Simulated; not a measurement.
# GeHO₂ (doublet): from a generated start to a stationary point

The runs use an electronic-structure code, Gaussian basis; UKS PBE0/def2-TZVP.

## Step 1: The starting structure

4 atoms, charge 0, spin multiplicity 2.

Atoms are counted from 1 here; the program's logs count them from 0.

Bond lengths: O1–Ge2 1.608 Å, Ge2–O3 1.791 Å, O3–H4 0.956 Å. Angles: O1–Ge2–O3 116.7°, Ge2–O3–H4 124.8°.

The start was built by rule and, where that kept it together, relaxed with GFN2-xTB. Sticks and bond lists go by distance. No spin-orbit coupling is included. 

## Step 2: Relaxation

in.yaml

```yaml
crystal:
  periodic: [false, false, false]
  atoms:
    - {symbol: O, position_ang: [-1.330828, -0.745195, -0.006422]}
    - {symbol: Ge, position_ang: [-0.081489, 0.267076, 0.002185]}
    - {symbol: O, position_ang: [1.551395, -0.468762, -0.003542]}
    - {symbol: H, position_ang: [2.371635, 0.021999, 0.000676]}
basis:
  gaussian: {orbitals: def2-TZVP}
magnetization: {spin_polarized: true, initial_magnetization: 1}
hamiltonian: {xc: pbe0}
relax: {f_tol: 0.004, max_steps: 80}
```

On the command line:

```
$ dft run in.yaml --threads 1 --pin off --events-out ev --progress --plain --max-ram 2176MiB
```

**Question.** How long does this run take on 1 thread of Arm Neoverse V2, shared host, and how much memory does it need?

About 45 s, with a peak of 0.25 GiB.
